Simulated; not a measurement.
# Ionising plutonium step by step, Pu³⁹⁺ to Pu⁴⁶⁺

An exercise on one series of results from a longer session: the logs are not shown, and one member is left open.

Method: scalar-relativistic Kohn-Sham, PBE, spin-unpolarised, spherical densities, point nucleus. Code: a radial shooting solver on a logarithmic mesh, Libxc functionals.

### The system

| Item | Value |
| --- | --- |
| element | plutonium (Z = 94) |
| charges | 39 to 46 |
| first configuration | [Kr] 4d10 4f9 |
| last configuration | [Kr] 4d10 4f2 |

The outer shells:

Pu³⁹⁺
```
[Kr] core
4d [↑↓][↑↓][↑↓][↑↓][↑↓]
4f [↑↓][↑↓][↑ ][↑ ][↑ ][↑ ][↑ ]
```

Pu⁴⁶⁺
```
[Kr] core
4d [↑↓][↑↓][↑↓][↑↓][↑↓]
4f [↑ ][↑ ][  ][  ][  ][  ][  ]
```

The first run:

The run's settings:

```text
Z 94
configuration [Kr] 4d10 4f9
relativity scalar-relativistic
functional pbe,pbe
spin unpolarised
nucleus point
c 137.035999084
```

Steps of the session up to this table: Pu³⁹⁺, [Kr] 4d10 4f9; Pu⁴⁰⁺, [Kr] 4d10 4f8; Pu⁴¹⁺, [Kr] 4d10 4f7; Pu⁴²⁺, [Kr] 4d10 4f6; Pu⁴³⁺, [Kr] 4d10 4f5; Pu⁴⁴⁺, [Kr] 4d10 4f4; Pu⁴⁵⁺, [Kr] 4d10 4f3; Pu⁴⁶⁺, [Kr] 4d10 4f2.

One table of the session follows, with a row left open; its other results are not shown here.

```
species  Δ-SCF (eV)  −ε(HOMO) (eV)
  Pu³⁹⁺      1786.1         1751.0
  Pu⁴⁰⁺           ?              ?
  Pu⁴¹⁺      1931.4         1895.3
  Pu⁴²⁺      2005.6         1969.1
  Pu⁴³⁺      2080.9         2043.8
  Pu⁴⁴⁺      2157.1         2119.6
  Pu⁴⁵⁺      2234.4         2196.4
```

**Question.** Estimate the row for Pu⁴⁰⁺.

As computed: Δ-SCF (eV): 1858.2; −ε(HOMO) (eV): 1822.6. In the column «Δ-SCF (eV)» it lies between Pu³⁹⁺ (1786.1) and Pu⁴¹⁺ (1931.4).

Minus the highest eigenvalue gives 98 to 98 % of the Δ-SCF value along the ladder. Spin polarisation and multiplet splitting are left out, so open shells lie too high by an amount that depends on their filling. Spin-orbit splitting is averaged out at the scalar-relativistic level.

Timing: 8 timed runs behind this needed 0.14 to 4.2 s of wall time each (median 0.15 s), on one thread (processor not recorded).
